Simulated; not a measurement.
Write the native input for the program that does the following.

```yaml
Task: single point
Functional: LDA
Potentials_or_basis: built-in PAW
Cutoff: 420 eV
Density_cutoff: 1680 eV
k_mesh: 11 × 11 × 6
Occupations: cold, width 0.01 eV
Spin: collinear spin, ferromagnetic start
Starting_moments: "[1.0, 0.0, 0.0] μB"
Hubbard_terms: Ni d U = 4.5 eV
Hubbard_projectors: ortho-atomic (the default)
Double_counting: fll (the default)
```

The system is NiO2.

```
CELL_PARAMETERS angstrom
2.79878 0.00000 0.00000
-1.39939 2.42382 0.00000
0.00000 0.00000 4.61827
ATOMIC_POSITIONS crystal
Ni 0.00000 0.00000 0.50000
O 0.33333 0.66667 0.29396
O 0.66667 0.33333 0.70604
```

The cell comes from a database or a generator and needn't be the stable form of this composition.

One way to write it, as run:

input.yaml

```yaml
crystal:
  lattice:
    - [2.798781865, 0.0, 0.0]
    - [-1.3993909325, 2.4238161948, 0.0]
    - [0.0, 0.0, 4.618273]
  atoms:
    - { symbol: Ni, position: [0.0, 0.0, 0.5], spin: 1.0 }
    - { symbol: O, position: [0.3333333333, 0.6666666667, 0.293961] }
    - { symbol: O, position: [0.6666666667, 0.3333333333, 0.706039] }
hamiltonian:
  xc: lda
  pseudopotentials: { kind: paw }
  hubbard: { sites: [{ species: Ni, l: d, u_eff: 4.5 }] }
magnetization:
  spin_polarized: true
kpoints:
  mp_grid: { grid: [11, 11, 6] }
scf:
  occupations: { method: cold, width: 0.01 }
  initial_density: { chi_scale: 0.3 }
output:
  forces: true
  stress: true
  eigenvalues: true
basis:
  ecutrho_ratio: 4
```

Potentials or basis: built-in PAW.

Command:

```console
$ dft run input.yaml --threads 2 --pin off --max-ram 5120MiB --backend cpu --events-out ev --progress --plain --runs-dir out
```

It gave:

```json
{
 "Pressure": "-10.7 GPa",
 "Largest force": "0.719 eV/Å",
 "Band gap on the k mesh": "1.31 eV, indirect (least direct gap 1.51 eV)",
 "Net moment": "0.00 μB per cell",
 "Absolute moment": "0.00 μB per cell"
}
```

Caveat: the magnetic or orbital state may not be the lowest; odd divisions of the mesh miss points on the zone boundary, where band edges often lie, so the gap on the mesh can be too wide; the pressure holds a Pulay correction of +1.2 GPa for the finite cutoff; the PAW data sets come from PBE, with cores solved anew for the run's functional, which leaves a small shift of forces and pressure; the starting moments weren't kept.

It took 17 s on 2 threads of Arm Neoverse N1, with other jobs on the host, peak memory 0.42 GiB.
